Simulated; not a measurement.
**InBi: one candidate structure**

Where does InBi go from the start given, nickel arsenide type (P6_3/mmc, No. 194)?

Method: DFT PBE, scalar-relativistic, plane waves, PAW.

## Step 1: The starting structure

It takes space group P6_3/mmc (No. 194, hexagonal). The conventional cell has a = 4.938 Å, b = 4.938 Å, c = 7.054 Å, α = 90.00°, β = 90.00°, γ = 120.00°. In (site symmetry -3m) is surrounded by 6 Bi at 3.35 Å and 2 In at 3.53 Å. Bi (site symmetry -6m2) is surrounded by 6 In at 3.35 Å.

Structure file:

```xyz
4
Lattice="4.9376 0.0000 0.0000 -2.4688 4.2761 0.0000 0.0000 0.0000 7.0537" Properties=species:S:1:pos:R:3 pbc="T T T"
In    0.0000    0.0000    0.0000
In    0.0000    0.0000    3.5268
Bi    0.0000    2.8507    1.7634
Bi    2.4688    1.4254    5.2903
```

## Step 2: Probe: one point at the start

File input.yaml:

```yaml
crystal:
  lattice:
    - [4.9375826816, 0.0, 0.0]
    - [-2.4687913408, 4.2760720356, 0.0]
    - [0.0, 0.0, 7.0536901368]
  atoms:
    - { symbol: In, position: [0.0, 0.0, 0.0] }
    - { symbol: In, position: [0.0, 0.0, 0.5] }
    - { symbol: Bi, position: [0.3333333333, 0.6666666667, 0.25] }
    - { symbol: Bi, position: [0.6666666667, 0.3333333333, 0.75] }
basis:
  ecutwfc: 420
kpoints:
  mp_grid: { grid: [6, 6, 4] }
hamiltonian:
  xc: pbe
scf:
  occupations: { method: gaussian, width: 0.1 }
  lower_state_search: "off"
output:
  forces: true
  stress: true
  eigenvalues: true
```

Run with:

```console
$ dft run input.yaml --threads 1 --pin off --max-ram 2560MiB --backend cpu --events-out ev --progress --plain --runs-dir out
```

Standard output, shortened:

```text
Warning: RAYON_NUM_THREADS=1 ignored (pool sized by the plan → 1); use --threads N
[...]
Pseudopotentials: kind: paw
Pseudopotential: In, paw, valence charge 13, recommended cutoff 420 eV (normal), In.paw
Pseudopotential: Bi, paw, valence charge 15, recommended cutoff 420 eV (normal), Bi.paw
Functional definition: PBE
[...]
Crystal: 4 atoms, lattice volume = 148.928 Å³
Basis set: ecut = 420 eV, 2921 PW (Γ), exchange–correlation on 72×72×96 points (8 copies of the dense FFT grid, shifted against one another)
Bands: 34, of which v1, the nominal top of the filled ones, is band 28 counted from 1 (27 counted from 0)
Symmetry: 24 space group operations
Space group: P63/mmc (ITA 194), of the structure as read, at distance tolerance 5.3e-5 Å
k-points: 21 of 144
[...]
SCF iter   1: F=—  HF=-35988.214351 eV  |F-HF|=—  |Δ(HF+E_count)|=         —  Δρ=1.21e-3  dr2=3.49e-3  ethr=1.77e-3  ⟨swp⟩=6.9  Hψ=3203  notcnv=0  defer=1
[...]
SCF iter   6: F=-35988.212785 eV  HF=-35988.212785 eV  |F-HF|=5.14e-9  |Δ(HF+E_count)|=   7.87e-8  Δρ=2.02e-6  dr2=4.08e-9  ethr=1.43e-10  ⟨swp⟩=6.4  Hψ=3456  notcnv=0
[...]
SCF converged after 6 iterations
Free energy (F): -35988.212785 eV
[...]
E sigma→0 (E₀):  -35988.211163 eV
Entropy (-TS):   -0.003244 eV (-0.811 meV/atom)
Fermi energy:    7.353140 eV
[...]
--- Forces (eV/Å), atoms counted from 1 ---
  atom   1  In    -0.00000000    -0.00000000     0.00000000
  atom   2  In     0.00000000    -0.00000000     0.00000000
  atom   3  Bi    -0.00000000     0.00000000     0.00000000
  atom   4  Bi     0.00000000    -0.00000000     0.00000000
[...]
--- Stress (GPa, compression-positive) ---
       -4.099136      -0.000000       0.000000
        0.000000      -4.099136       0.000000
        0.000000       0.000000      -3.803683
  P = ⅓ Tr σ = -4.0007 GPa (-40.007 kbar)
--- Band table (eV; the first three rows and the last of 21) ---
[...]
```

It took 5.8 s on 1 thread of Arm Neoverse V1, shared host; peak memory 0.42 GiB.

Read-out: pressure -4.0 GPa, largest force 0.00 eV/Å, gap on this mesh none (metal). Stress or forces are large, so a loose relaxation on a coarse mesh comes first.

## Step 3: A loose first relaxation

Changes to input.yaml since step 2:

```diff
@@ -23 +23,6 @@
   eigenvalues: true
+relax:
+  adjacent_minimum: "off"
+  f_tol: 0.04
+  max_steps: 70
+  cell: { stress_tol: 0.4 }
```

Run with:

```console
$ dft run input.yaml --threads 1 --pin off --max-ram 2560MiB --backend cpu --events-out ev --progress --plain --runs-dir out
```

Standard output:

```text
Warning: RAYON_NUM_THREADS=1 ignored (pool sized by the plan → 1); use --threads N
Engine: dft, aarch64-unknown-linux-gnu
Pseudopotentials: kind: paw
Pseudopotential: In, paw, valence charge 13, recommended cutoff 420 eV (normal), In.paw
Pseudopotential: Bi, paw, valence charge 15, recommended cutoff 420 eV (normal), Bi.paw
Functional definition: PBE
  parameter kappa = 0.804
  parameter beta = 0.06672455060314922
  exchange = pbe_x(kappa = kappa, mu = beta*pi^2/3)
  correlation = pbe_c(beta = beta)
Crystal: 4 atoms, lattice volume = 148.928 Å³
Basis set: ecut = 420 eV, 2921 PW (Γ), exchange–correlation on 72×72×96 points (8 copies of the dense FFT grid, shifted against one another)
Bands: 34, of which v1, the nominal top of the filled ones, is band 28 counted from 1 (27 counted from 0)
Symmetry: 24 space group operations
Space group: P63/mmc (ITA 194), of the structure as read, at distance tolerance 5.3e-5 Å
k-points: 21 of 144
Non-local potential: In, projectors of the file, l = 0: 2, l = 1: 2, l = 2: 2, l = 3: 2
Non-local potential: Bi, projectors of the file, l = 0: 2, l = 1: 2, l = 2: 2, l = 3: 2
PAW form: soft (Blöchl's): semilocal exchange-correlation on the pseudo side does not see the compensation charge
PAW one-centre angular grid: In, 590 points (default); XC on 64 Gauss nodes
PAW one-centre angular grid: Bi, 590 points (default); XC on 64 Gauss nodes
Initial density: superposition of atomic densities (neutral atoms: chi_scale 0, normalization atom), corrected by the library's trained network
Initial wavefunctions: pseudopotential atomic-orbital guess
Functional: x = pbe(κ = 0.804, μ = 0.2195149727645171), c = pbe(β = 0.06672455060314922)
SCF iter   1: F=—  HF=-35988.214352 eV  |F-HF|=—  |Δ(HF+E_count)|=         —  Δρ=1.21e-3  dr2=3.49e-3  ethr=1.77e-3  ⟨swp⟩=6.9  Hψ=3203  notcnv=0  defer=1
preconditioner: auto → LDOS  [insulator: Δε(μ)=0.176 eV  Ē_g=17.040 eV  σ=0.100 eV  W_gap=0.74  n_scr=34 (ndim 8)  ℏωp=22.8 eV  f_vac=0.039  D(μ)=0.65/eV (n_scr^D=2)  ε∞_Penn≈2.8  β→1.0]
SCF iter   2: F=—  HF=-35988.213087 eV  |F-HF|=—  |Δ(HF+E_count)|=   1.26e-3  Δρ=5.58e-4  dr2=1.02e-3  ethr=6.23e-6  ⟨swp⟩=2.0  Hψ=1468  notcnv=0  defer=1
SCF iter   3: F=—  HF=-35988.212746 eV  |F-HF|=—  |Δ(HF+E_count)|=   3.41e-4  Δρ=1.15e-4  dr2=4.77e-5  ethr=1.82e-6  ⟨swp⟩=2.0  Hψ=1158  notcnv=0  defer=1
SCF iter   4: F=—  HF=-35988.212785 eV  |F-HF|=—  |Δ(HF+E_count)|=   3.89e-5  Δρ=3.95e-5  dr2=2.11e-6  ethr=8.52e-8  ⟨swp⟩=2.0  Hψ=1283  notcnv=0  defer=1
iter 5 did not close the SCF: its close was put off for the readings that it lacked (scf_convergence_deferred on its scf_iter line)
SCF iter   5: F=-35988.212785 eV  HF=-35988.212785 eV  |F-HF|=5.61e-8  |Δ(HF+E_count)|=   1.19e-8  Δρ=8.83e-6  dr2=8.04e-8  ethr=3.77e-9  ⟨swp⟩=2.0  Hψ=1069  notcnv=0  defer=1
SCF iter   6: F=-35988.212785 eV  HF=-35988.212785 eV  |F-HF|=5.13e-9  |Δ(HF+E_count)|=   8.17e-8  Δρ=2.03e-6  dr2=4.10e-9  ethr=1.44e-10  ⟨swp⟩=6.4  Hψ=3435  notcnv=0
SCF 1 converged in 6 iterations: F = -35988.212785 eV  dr2 = 4.10e-9
relax step   1: F+E_penalty+E_count = -35988.21278475 eV  Δ(F+E_penalty+E_count) = +0.000e0 eV  max|allowed force component| = 9.613e-18 eV/Å  Δτ_max = 0.0000 Å  P = -4.001 GPa  Ω = 148.928 Å³  (6 SCF iters, dr2 threshold 1.00e-7 eV, accepted)
Crystal: 4 atoms, lattice volume = 131.141 Å³
Basis set: ecut = 420 eV, 2573 PW (Γ), exchange–correlation on 72×72×96 points (8 copies of the dense FFT grid, shifted against one another)
Initial density: handed on by an earlier stage of this run
Initial wavefunctions: those handed on with the density
iter 1 solved again at ethr=8.79e-6 eV; its pass at ethr=3.10e-3 eV (dr2=4.92e-3 eV) is discarded
SCF iter   1: F=—  HF=-35988.491207 eV  |F-HF|=—  |Δ(HF+E_count)|=         —  Δρ=1.84e-3  dr2=5.09e-3  ethr=8.79e-6  ⟨swp⟩=2.7  Hψ=4442  notcnv=0
preconditioner: auto → LDOS  [insulator: Δε(μ)=0.123 eV  Ē_g=17.401 eV  σ=0.100 eV  W_gap=0.56  n_scr=22 (ndim 8)  ℏωp=24.3 eV  f_vac=0.016  D(μ)=0.83/eV (n_scr^D=2)  ε∞_Penn≈2.9  β→1.0]
SCF iter   2: F=—  HF=-35988.491711 eV  |F-HF|=—  |Δ(HF+E_count)|=   5.03e-4  Δρ=5.16e-4  dr2=3.72e-4  ethr=8.79e-6  ⟨swp⟩=2.0  Hψ=1296  notcnv=0
SCF iter   3: F=—  HF=-35988.491708 eV  |F-HF|=—  |Δ(HF+E_count)|=   2.86e-6  Δρ=3.11e-4  dr2=1.91e-4  ethr=6.65e-7  ⟨swp⟩=2.0  Hψ=1306  notcnv=0
SCF iter   4: F=—  HF=-35988.491622 eV  |F-HF|=—  |Δ(HF+E_count)|=   8.54e-5  Δρ=3.15e-5  dr2=1.30e-6  ethr=3.40e-7  ⟨swp⟩=2.0  Hψ=1301  notcnv=0
SCF iter   5: F=-35988.491622 eV  HF=-35988.491623 eV  |F-HF|=1.96e-7  |Δ(HF+E_count)|=   3.24e-7  Δρ=1.43e-5  dr2=2.44e-7  ethr=7.14e-10  ⟨swp⟩=7.6  Hψ=3398  notcnv=0
SCF 2 converged in 5 iterations: F = -35988.491622 eV  dr2 = 2.44e-7
relax step   2: F+E_penalty+E_count = -35988.49162246 eV  Δ(F+E_penalty+E_count) = -2.788e-1 eV  max|allowed force component| = 3.585e-17 eV/Å  Δτ_max = 0.0000 Å  P = -0.413 GPa  Ω = 131.141 Å³  energy of the carried Pulay correction = +3.483e-3 eV  (5 SCF iters, dr2 threshold 4.00e-7 eV, accepted)
Crystal: 4 atoms, lattice volume = 129.131 Å³
Basis set: ecut = 420 eV, 2525 PW (Γ), exchange–correlation on 72×72×96 points (8 copies of the dense FFT grid, shifted against one another)
iter 1 solved again at ethr=4.06e-7 eV; its pass at ethr=3.10e-3 eV (dr2=2.27e-4 eV) is discarded
SCF iter   1: F=—  HF=-35988.496858 eV  |F-HF|=—  |Δ(HF+E_count)|=         —  Δρ=3.86e-4  dr2=2.18e-4  ethr=4.06e-7  ⟨swp⟩=2.2  Hψ=4617  notcnv=0
preconditioner: auto → LDOS  [metal: Δε(μ)=0.072 eV  Ē_g=17.459 eV  σ=0.100 eV  W_gap=0.35  n_scr=22 (ndim 8)  ℏωp=24.5 eV  f_vac=0.019  D(μ)=1.08/eV (n_scr^D=2)  β→1.0]
SCF iter   2: F=—  HF=-35988.496843 eV  |F-HF|=—  |Δ(HF+E_count)|=   1.52e-5  Δρ=1.09e-4  dr2=3.00e-5  ethr=3.89e-7  ⟨swp⟩=3.0  Hψ=1367  notcnv=0
SCF iter   3: F=—  HF=-35988.496835 eV  |F-HF|=—  |Δ(HF+E_count)|=   7.57e-6  Δρ=4.79e-5  dr2=3.98e-6  ethr=5.36e-8  ⟨swp⟩=2.0  Hψ=1093  notcnv=0
SCF iter   4: F=-35988.496834 eV  HF=-35988.496834 eV  |F-HF|=8.16e-8  |Δ(HF+E_count)|=   1.32e-6  Δρ=1.30e-5  dr2=1.77e-7  ethr=7.14e-10  ⟨swp⟩=5.1  Hψ=3593  notcnv=0
SCF 3 converged in 4 iterations: F = -35988.496834 eV  dr2 = 1.77e-7
relax step   3: F+E_penalty+E_count = -35988.49683358 eV  Δ(F+E_penalty+E_count) = -5.211e-3 eV  max|allowed force component| = 5.782e-17 eV/Å  Δτ_max = 0.0000 Å  P = +0.173 GPa  Ω = 129.131 Å³  energy of the carried Pulay correction = +3.927e-3 eV  (4 SCF iters, dr2 threshold 4.00e-7 eV, accepted)
Crystal: 4 atoms, lattice volume = 129.382 Å³
iter 1 solved again at ethr=2.28e-7 eV; its pass at ethr=3.10e-3 eV (dr2=1.28e-4 eV) is discarded
SCF iter   1: F=—  HF=-35988.498506 eV  |F-HF|=—  |Δ(HF+E_count)|=         —  Δρ=2.45e-4  dr2=1.32e-4  ethr=2.28e-7  ⟨swp⟩=3.0  Hψ=4259  notcnv=0
preconditioner: auto → LDOS  [insulator: Δε(μ)=0.180 eV  Ē_g=17.452 eV  σ=0.100 eV  W_gap=0.62  n_scr=22 (ndim 8)  ℏωp=24.4 eV  f_vac=0.020  D(μ)=1.28/eV (n_scr^D=2)  ε∞_Penn≈3.0  β→1.0]
SCF iter   2: F=—  HF=-35988.498471 eV  |F-HF|=—  |Δ(HF+E_count)|=   3.53e-5  Δρ=7.79e-5  dr2=1.86e-5  ethr=2.28e-7  ⟨swp⟩=2.1  Hψ=921  notcnv=0
SCF iter   3: F=—  HF=-35988.498466 eV  |F-HF|=—  |Δ(HF+E_count)|=   4.76e-6  Δρ=2.78e-5  dr2=1.26e-6  ethr=3.33e-8  ⟨swp⟩=2.1  Hψ=1093  notcnv=0
SCF iter   4: F=-35988.498466 eV  HF=-35988.498466 eV  |F-HF|=3.08e-8  |Δ(HF+E_count)|=   2.61e-7  Δρ=7.54e-6  dr2=6.03e-8  ethr=7.14e-10  ⟨swp⟩=6.8  Hψ=3219  notcnv=0
SCF 4 converged in 4 iterations: F = -35988.498466 eV  dr2 = 6.03e-8
relax step   4: F+E_penalty+E_count = -35988.49846571 eV  Δ(F+E_penalty+E_count) = -1.632e-3 eV  max|allowed force component| = 3.701e-17 eV/Å  Δτ_max = 0.0000 Å  P = +0.055 GPa  Ω = 129.382 Å³  energy of the carried Pulay correction = +3.872e-3 eV  (4 SCF iters, dr2 threshold 4.00e-7 eV, accepted)
Basis set: ecut = 420 eV, 2525 PW (Γ), exchange–correlation on 64×64×96 points (8 copies of the dense FFT grid, shifted against one another)
Initial wavefunctions: pseudopotential atomic-orbital guess (no wavefunctions were taken with the density)
iter 1 solved again at ethr=1.55e-7 eV; its pass at ethr=3.10e-3 eV (dr2=8.69e-5 eV) is discarded
SCF iter   1: F=—  HF=-35988.495002 eV  |F-HF|=—  |Δ(HF+E_count)|=         —  Δρ=2.03e-4  dr2=9.79e-6  ethr=1.55e-7  ⟨swp⟩=3.3  Hψ=5187  notcnv=0
preconditioner: auto → LDOS  [insulator: Δε(μ)=0.176 eV  Ē_g=17.452 eV  σ=0.100 eV  W_gap=0.61  n_scr=22 (ndim 8)  ℏωp=24.4 eV  f_vac=0.021  D(μ)=1.28/eV (n_scr^D=2)  ε∞_Penn≈3.0  β→1.0]
SCF iter   2: F=—  HF=-35988.494924 eV  |F-HF|=—  |Δ(HF+E_count)|=   7.78e-5  Δρ=6.88e-5  dr2=4.00e-6  ethr=1.75e-8  ⟨swp⟩=2.0  Hψ=1301  notcnv=0
SCF iter   3: F=—  HF=-35988.494946 eV  |F-HF|=—  |Δ(HF+E_count)|=   2.14e-5  Δρ=1.69e-5  dr2=2.84e-7  ethr=7.15e-9  ⟨swp⟩=2.1  Hψ=1278  notcnv=0
SCF iter   4: F=—  HF=-35988.494946 eV  |F-HF|=—  |Δ(HF+E_count)|=   1.12e-7  Δρ=2.49e-6  dr2=6.73e-9  ethr=5.07e-10  ⟨swp⟩=2.0  Hψ=1088  notcnv=0
SCF iter   5: F=-35988.494946 eV  HF=-35988.494946 eV  |F-HF|=1.16e-10  |Δ(HF+E_count)|=   1.56e-9  Δρ=5.38e-7  dr2=1.61e-10  ethr=4.57e-12  ⟨swp⟩=6.2  Hψ=3047  notcnv=0
SCF 5 converged in 5 iterations: F = -35988.494946 eV  dr2 = 1.61e-10
relax step   5: F+E_penalty+E_count = -35988.49494567 eV  Δ(F+E_penalty+E_count) = +3.520e-3 eV  max|allowed force component| = 4.510e-17 eV/Å  Δτ_max = 0.0000 Å  P = +0.043 GPa  Ω = 129.382 Å³  stress off target by 1.48e-1 GPa  SCF on the basis re-selected at this cell (its energy is not comparable with the rows above)  (5 SCF iters)
basis re-selected at this cell: Δ(F+E_penalty+E_count) = +3.520e-3 eV, ΔP = -0.012 GPa vs the last step (what re-selecting the basis moved, of the pressure what is left beyond the Pulay correction that the steps carried, after the strain that the cell walked since its last selection, with what the two solves' SCF thresholds leave and, on support functions, any second-order correction that the steps lacked; it is no measure of the basis error at this ecutwfc). The dense FFT grid was sized anew with the basis: this SCF ran on 32×32×48 points, the steps before it on 36×36×48, so part of this shift can come from that change (see relax.cell in the input reference). This SCF's stress stands 1.48e-1 GPa from its target on what of the cell is left free (relax.cell.stress_tol is 4.00e-1 GPa) and its largest allowed force component is 4.51e-17 eV/Å (relax.f_tol is 4.00e-2 eV/Å): within both
SCF converged after 5 iterations
Free energy (F): -35988.494946 eV
Harris-Foulkes:  -35988.494946 eV  (|F-HF|=1.16e-10)
Internal energy: -35988.488546 eV  (E = F + TS)
E sigma→0 (E₀):  -35988.491746 eV
Entropy (-TS):   -0.006400 eV (-1.600 meV/atom)
Fermi energy:    9.142326 eV
--- Per-component energies (eV) ---
  E_band       = -307.133317
  E_kinetic    = 1087.258126
  E_local      = -5520.179942  (includes V_loc(G=0)·N_el)
  E_nonlocal   = 1851.326666
  E_hartree    = 1967.160968
  E_xc         = -732.528573
  E_vxc        = -486.059994  (∫ρ·V_xc dr)
  E_paw        = -29633.068373  (= ΣΔE_a)
  E_vpaw       = -1173.798931  (= ΣTr[D̂ρ^β])
  E_aug_tail   = -0.000805  (compensation charges beyond the density's cutoff)
  E_ewald      = -5008.456613
  E_smearing   = -0.006400  (= −TS)
  E_closure    = -0.000000  (closes the sum)
  Σ components = -35988.494946   (vs F -35988.494946, Δ=0.00e0)
--- Forces (eV/Å), atoms counted from 1 ---
  atom   1  In    -0.00000000    -0.00000000    -0.00000000
  atom   2  In     0.00000000    -0.00000000     0.00000000
  atom   3  Bi    -0.00000000     0.00000000     0.00000000
  atom   4  Bi     0.00000000    -0.00000000     0.00000000
  max |Σ_I F_I| component: 1.85e-17 eV/Å
--- Stress (GPa, compression-positive) ---
       -0.009061       0.000000       0.000000
       -0.000000      -0.009061       0.000000
        0.000000       0.000000       0.148187
  P = ⅓ Tr σ = 0.0434 GPa (0.434 kbar)
--- Band table (eV; the first three rows and the last of 21) ---
  k-point 0: bands = ["-13.4999", "-13.4999", "-13.4948", "-13.4948", "-13.4937", "-13.4937", "-13.4850", "-13.4850", "-13.4849", "-13.4840", "-5.4851", "-5.4133", "-5.4133", "-5.3326", "-5.3326", "-5.3217", "-5.3217", "-5.2964", "-5.2964", "-5.2502", "-2.6693", "-1.3711", "3.3991", "6.2894", "8.4705", "8.4705", "9.0444", "9.0444", "9.5346", "9.9273", "12.4160", "12.5481", "12.5481", "12.8210"]
  k-point 1: bands = ["-13.4988", "-13.4988", "-13.4953", "-13.4953", "-13.4928", "-13.4928", "-13.4865", "-13.4865", "-13.4848", "-13.4841", "-5.4506", "-5.3990", "-5.3990", "-5.3329", "-5.3329", "-5.3283", "-5.3283", "-5.3041", "-5.3041", "-5.2845", "-2.5269", "-1.6323", "3.8835", "5.9266", "8.5762", "8.5762", "8.9936", "8.9936", "9.4990", "9.6723", "12.3208", "12.3208", "12.4642", "12.5416"]
  k-point 2: bands = ["-13.4967", "-13.4967", "-13.4967", "-13.4967", "-13.4900", "-13.4900", "-13.4900", "-13.4900", "-13.4844", "-13.4844", "-5.3675", "-5.3675", "-5.3650", "-5.3650", "-5.3650", "-5.3650", "-5.3175", "-5.3175", "-5.3175", "-5.3175", "-2.1333", "-2.1333", "4.9526", "4.9526", "8.8121", "8.8121", "8.8121", "8.8121", "9.4681", "9.4681", "12.2215", "12.2215", "12.2215", "12.2215"]
  k-point 20: bands = ["-13.4965", "-13.4965", "-13.4939", "-13.4939", "-13.4905", "-13.4905", "-13.4892", "-13.4892", "-13.4773", "-13.4773", "-5.4249", "-5.4249", "-5.3786", "-5.3786", "-5.3560", "-5.3560", "-5.3125", "-5.3125", "-5.3124", "-5.3124", "-1.2097", "-1.2097", "3.3944", "3.3944", "5.5708", "5.5708", "9.5748", "9.5748", "10.0834", "10.0834", "11.2380", "11.2380", "13.7689", "13.7689"]
--- Relaxed structure (4 steps of the walk, 4 accepted, 1 SCFs on fresh bases) ---
  F+E_penalty+E_count = -35988.49494567 eV   max|allowed force component| = 4.510e-17 eV/Å   (the final SCF, on the basis selected at the relaxed cell)
  cell:  # Å, volume = 129.3816 Å³
    - [4.657136258665834, -3.760888882523021e-34, 0.0]
    - [-2.328568129332917, 4.033198308890228, 0.0]
    - [0.0, 0.0, 6.888174044826687]
  atoms:
    - { symbol: In, position: [3.7025197512917713e-35, 7.506616385177736e-35, -2.8998376323186025e-93] }
    - { symbol: In, position: [1.6043063774304272e-35, 4.691635240736089e-35, 0.5] }
    - { symbol: Bi, position: [0.3333333333333333, 0.6666666666666667, 0.25] }
    - { symbol: Bi, position: [0.6666666666666667, 0.3333333333333333, 0.75] }
```

It took 29 s on 1 thread of Arm Neoverse V1, shared host; peak memory 0.44 GiB.

Step by step:

```csv
step,energy from step 1 (eV/cell),largest force component (eV/Å),pressure (GPa),volume (Å³)
1,0.0000,0.0000,-4.00,148.93
2,-0.2788,0.0000,-0.41,131.14
3,-0.2840,0.0000,0.17,129.13
4,-0.2857,0.0000,0.05,129.38
5,-0.2822,0.0000,0.04,129.38
```

Step 1 is the start. Step 5 repeats the geometry before it on a plane-wave basis chosen anew for that cell, so its energy need not be comparable with the rows above.

|  | before | after | change |
| --- | --- | --- | --- |
| a (Å) | 4.938 | 4.657 | -5.7 % |
| b (Å) | 4.938 | 4.657 | -5.7 % |
| c (Å) | 7.054 | 6.888 | -2.3 % |
| volume (Å³/atom) | 37.23 | 32.35 | -13.1 % |
| shortest distance (Å) | 3.352 | 3.193 | -4.7 % |
| space group (0.01 Å) | P6_3/mmc | P6_3/mmc | same |

The run keeps the 24 symmetry operations of the start, so it could not have lowered the symmetry.

(Part 1 of 2 ends here.)
